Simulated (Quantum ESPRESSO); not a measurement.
# CSiFClBrH3 in Quantum ESPRESSO: single point with BP86+D3

Aim: the single point of CSiFClBrH3 with BP86+D3.

All numbers are computed with Quantum ESPRESSO 7.5; they aren't measurements. Logs are shortened: lines on timing, memory, paths and dates and some standing lists are left out, and cuts for length are marked.

### 1 Starting point

The cell holds a molecule in a box, 8 atoms: a = 13.000 Å, b = 13.000 Å, c = 14.000 Å, α = 90.00°, β = 90.00°, γ = 90.00°.

### 2 Single point, BP86+D3

pw.in reads:

```
&CONTROL
  calculation = 'scf'
  prefix = 'pwscf'
  outdir = './tmp'
  pseudo_dir = './pseudo'
  tprnfor = .true.
  disk_io = 'nowf'
/
&SYSTEM
  ibrav = 0
  nat = 8
  ntyp = 6
  ecutwfc = 84
  nbnd = 30
  input_dft = 'bp'
  occupations = 'fixed'
  vdw_corr = 'grimme-d3'
  dftd3_version = 3
/
&ELECTRONS
  conv_thr = 1.6d-09
  electron_maxstep = 120
  mixing_beta = 0.5
/
ATOMIC_SPECIES
C     12.0110 C.upf
Si    28.0850 Si.upf
F     18.9984 F.upf
Cl    35.4500 Cl.upf
Br    79.9040 Br.upf
H      1.0080 H.upf
CELL_PARAMETERS angstrom
  13.0000000000    0.0000000000    0.0000000000
   0.0000000000   13.0000000000    0.0000000000
   0.0000000000    0.0000000000   14.0000000000
ATOMIC_POSITIONS crystal
C      0.4296615400    0.4441038500    0.5717035700
Si     0.5414846200    0.4761269200    0.4971321400
F      0.6406384600    0.4178884600    0.5350821400
Cl     0.5198769200    0.4315730800    0.3592678600
Br     0.5756769200    0.6418961500    0.5008250000
H      0.4154000000    0.3613346200    0.5693035700
H      0.4439307700    0.4669269200    0.6455892900
H      0.3613615400    0.4842269200    0.5459178600
K_POINTS gamma
```

Potentials or basis: PseudoDojo 0.4 SR PBE stringent.

The run is started by

```console
$ OMP_NUM_THREADS=1 pw.x -in pw.in > pw.out
```

pw.out:

```text
This program is part of the open-source Quantum ESPRESSO suite
     for quantum simulation of materials; please cite
         "P. Giannozzi et al., J. Phys.:Condens. Matter 21 395502 (2009);
         "P. Giannozzi et al., J. Phys.:Condens. Matter 29 465901 (2017);
         "P. Giannozzi et al., J. Chem. Phys. 152 154105 (2020);
     in publications or presentations arising from this work. More details at

     IMPORTANT: XC functional enforced from input :
     Exchange-correlation= BP
                           (   1   1   1   1   0   0   0)
     Any further DFT definition will be discarded
     Please, verify this is what you really want

     gamma-point specific algorithms are used

     G-vector sticks info
     --------------------
     sticks:   dense  smooth     PW     G-vecs:    dense   smooth      PW
     Sum       16141   16141   4025              1661007  1661007  207605

     Using Slab Decomposition

     bravais-lattice index     =            0
     lattice parameter (alat)  =      24.5664  a.u.
     unit-cell volume          =   15966.5594 (a.u.)^3
     number of atoms/cell      =            8
     number of atomic types    =            6
     number of electrons       =        42.00
     number of Kohn-Sham states=           30
     kinetic-energy cutoff     =      84.0000  Ry
     charge density cutoff     =     336.0000  Ry
     scf convergence threshold =      1.6E-09
     mixing beta               =       0.5000
     number of iterations used =            8  plain     mixing
     Exchange-correlation= BP
                           (   1   1   1   1   0   0   0)

     celldm(1)=  24.566440  celldm(2)=   0.000000  celldm(3)=   0.000000
     celldm(4)=   0.000000  celldm(5)=   0.000000  celldm(6)=   0.000000

     crystal axes: (cart. coord. in units of alat)
               a(1) = (   1.000000   0.000000   0.000000 )
               a(2) = (   0.000000   1.000000   0.000000 )
               a(3) = (   0.000000   0.000000   1.076923 )

     reciprocal axes: (cart. coord. in units 2 pi/alat)
               b(1) = (  1.000000  0.000000  0.000000 )
               b(2) = (  0.000000  1.000000  0.000000 )
               b(3) = (  0.000000  0.000000  0.928571 )

     PseudoPot. # 1 for C  read from file:
     C.upf
     Pseudo is Norm-conserving + core correction, Zval =  4.0
     Generated using ONCVPSP code by D. R. Hamann
     Using radial grid of 1248 points,  4 beta functions with:
                l(1) =   0
                l(2) =   0
                l(3) =   1
                l(4) =   1

     PseudoPot. # 2 for Si read from file:
     Si.upf
     Pseudo is Norm-conserving + core correction, Zval =  4.0
     Generated using ONCVPSP code by D. R. Hamann
     Using radial grid of 1510 points,  6 beta functions with:
                l(1) =   0
                l(2) =   0
                l(3) =   1
                l(4) =   1
                l(5) =   2
                l(6) =   2

     PseudoPot. # 3 for F  read from file:
     F.upf
[... 37 lines left out ...]
     Using radial grid of 1166 points,  3 beta functions with:
                l(1) =   0
                l(2) =   0
                l(3) =   1

     atomic species   valence    mass     pseudopotential
     C                 4.00    12.01100     C ( 1.00)
     Si                4.00    28.08500     Si( 1.00)
     F                 7.00    18.99840     F ( 1.00)
     Cl                7.00    35.45000     Cl( 1.00)
     Br               17.00    79.90400     Br( 1.00)
     H                 1.00     1.00800     H ( 1.00)

     No symmetry found

   Cartesian axes

     site n.     atom                  positions (alat units)
         1        C      tau(   1) = (   0.4296615   0.4441039   0.6156808  )
         2        Si     tau(   2) = (   0.5414846   0.4761269   0.5353731  )
         3        F      tau(   3) = (   0.6406385   0.4178885   0.5762423  )
         4        Cl     tau(   4) = (   0.5198769   0.4315731   0.3869038  )
         5        Br     tau(   5) = (   0.5756769   0.6418961   0.5393500  )
         6        H      tau(   6) = (   0.4154000   0.3613346   0.6130962  )
         7        H      tau(   7) = (   0.4439308   0.4669269   0.6952500  )
         8        H      tau(   8) = (   0.3613615   0.4842269   0.5879115  )

     --------------------------------------------
     DFT-D3 Dispersion Correction (3-body terms):
     --------------------------------------------
       Reference C6 values for interpolation:

         atom   Coordination number   C6
         H          0.912             6.05
         H          0.000            15.18
         C          0.000            98.23
         C          0.987            86.49
         C          1.998            58.72
         C          2.999            51.56
[... 10 lines left out ...]
         Br         0.000           334.26
         Br         0.997           338.48

       Values used:

         atom   Coordination number  R0_AB[au]  C6      C8
         C          4.005            2.750     36.64   1059.76
         Si         4.028            3.583    300.76  21512.15
         F          1.045            2.173     14.33    245.13
         Cl         1.079            2.933    180.83   7545.05
         Br         1.096            3.181    338.44  21399.17
         H          1.010            2.062      6.17     74.61
         H          1.011            2.062      6.17     74.61
         H          1.011            2.062      6.17     74.61

         Molecular C6 ( Ry / a.u.^6 ) =      4343.97

     number of k points=     1
                       cart. coord. in units 2pi/alat
        k(    1) = (   0.0000000   0.0000000   0.0000000), wk =   2.0000000

     Dense  grid:   830504 G-vectors     FFT dimensions: ( 144, 144, 160)

     Initial potential from superposition of free atoms

     starting charge      41.9993, renormalised to      42.0000

     negative rho (up, down):  1.357E-04 0.000E+00
     Starting wfcs are   28 randomized atomic wfcs +    2 random wfcs

     Self-consistent Calculation

     iteration #  1     ecut=    84.00 Ry     beta= 0.50
     Davidson diagonalization with overlap
     ethr =  1.00E-02,  avg # of iterations =  6.0

     negative rho (up, down):  5.195E-05 0.000E+00
[... 70 lines left out ...]
     iteration # 10     ecut=    84.00 Ry     beta= 0.50
     Davidson diagonalization with overlap
     ethr =  1.16E-11,  avg # of iterations =  3.0

     End of self-consistent calculation

          k = 0.0000 0.0000 0.0000 (103803 PWs)   bands (ev):

   -65.7602 -65.6714 -65.6676 -65.4338 -65.4338 -29.8832 -20.9095 -20.0187
   -17.7154 -13.3061 -11.2772 -11.0751 -10.8052 -10.2449 -10.1268  -9.1377
    -8.8296  -8.1311  -7.7554  -7.2648  -7.1606  -0.6961  -0.0523   0.2871
     0.4687   0.6917   0.8442   0.8934   1.0194   1.1055

     highest occupied, lowest unoccupied level (ev):    -7.1606   -0.6961

!    total energy              =    -377.75388606 Ry
     estimated scf accuracy    <          3.1E-10 Ry

     The total energy is the sum of the following terms:
     one-electron contribution =    -725.61241297 Ry
     hartree contribution      =     357.24853844 Ry
     xc contribution           =     -74.63953271 Ry
     ewald contribution        =      65.26348131 Ry
     DFT-D3 Dispersion         =      -0.01396013 Ry

     convergence has been achieved in  10 iterations

     Forces acting on atoms (cartesian axes, Ry/au):

     atom    1 type  1   force =    -0.00301783   -0.00094819    0.00263037
     atom    2 type  2   force =    -0.00829537    0.00532861   -0.00028624
     atom    3 type  3   force =     0.01756051   -0.01098677    0.00816207
     atom    4 type  4   force =    -0.00300081   -0.00567857   -0.01578337
     atom    5 type  5   force =     0.00241546    0.01383638    0.00138752
     atom    6 type  6   force =    -0.00125353   -0.00655462   -0.00023827
     atom    7 type  6   force =     0.00096103    0.00188920    0.00626759
     atom    8 type  6   force =    -0.00536945    0.00311396   -0.00213967

     Total force =     0.035085     Total SCF correction =     0.000027

=------------------------------------------------------------------------------=
   JOB DONE.
=------------------------------------------------------------------------------=
```

Wall time 5 min (1 thread of Intel Xeon at 2.50GHz (Skylake/Cascade Lake), shared host); peak memory 1.2 GiB.

Results:

```yaml
Free_energy: -5139.6034 eV
Largest_force: 0.572 eV/Å
Gap_between_the_frontier_levels: 6.46 eV
```

Forces on the atoms (eV/Å):
```
C   -0.078 -0.024  0.068
Si  -0.213  0.137 -0.007
F    0.451 -0.282  0.210
Cl  -0.077 -0.146 -0.406
Br   0.062  0.356  0.036
H   -0.032 -0.169 -0.006
H    0.025  0.049  0.161
H   -0.138  0.080 -0.055
```

Levels at points of the mesh, in eV from the valence-band top:
| k point | band 19 | band 20 | band 21 | band 22 | band 23 | band 24 |
| --- | --- | --- | --- | --- | --- | --- |
| (0.00, 0.00, 0.00) | -0.59 | -0.10 | 0.00 | 6.46 | 7.11 | 7.45 |

Caveat: the potentials were made for another functional, which shifts forces and pressure; this is a molecule in a periodic box, so the gap is that between its Kohn-Sham HOMO and LUMO and the box isn't a crystal.
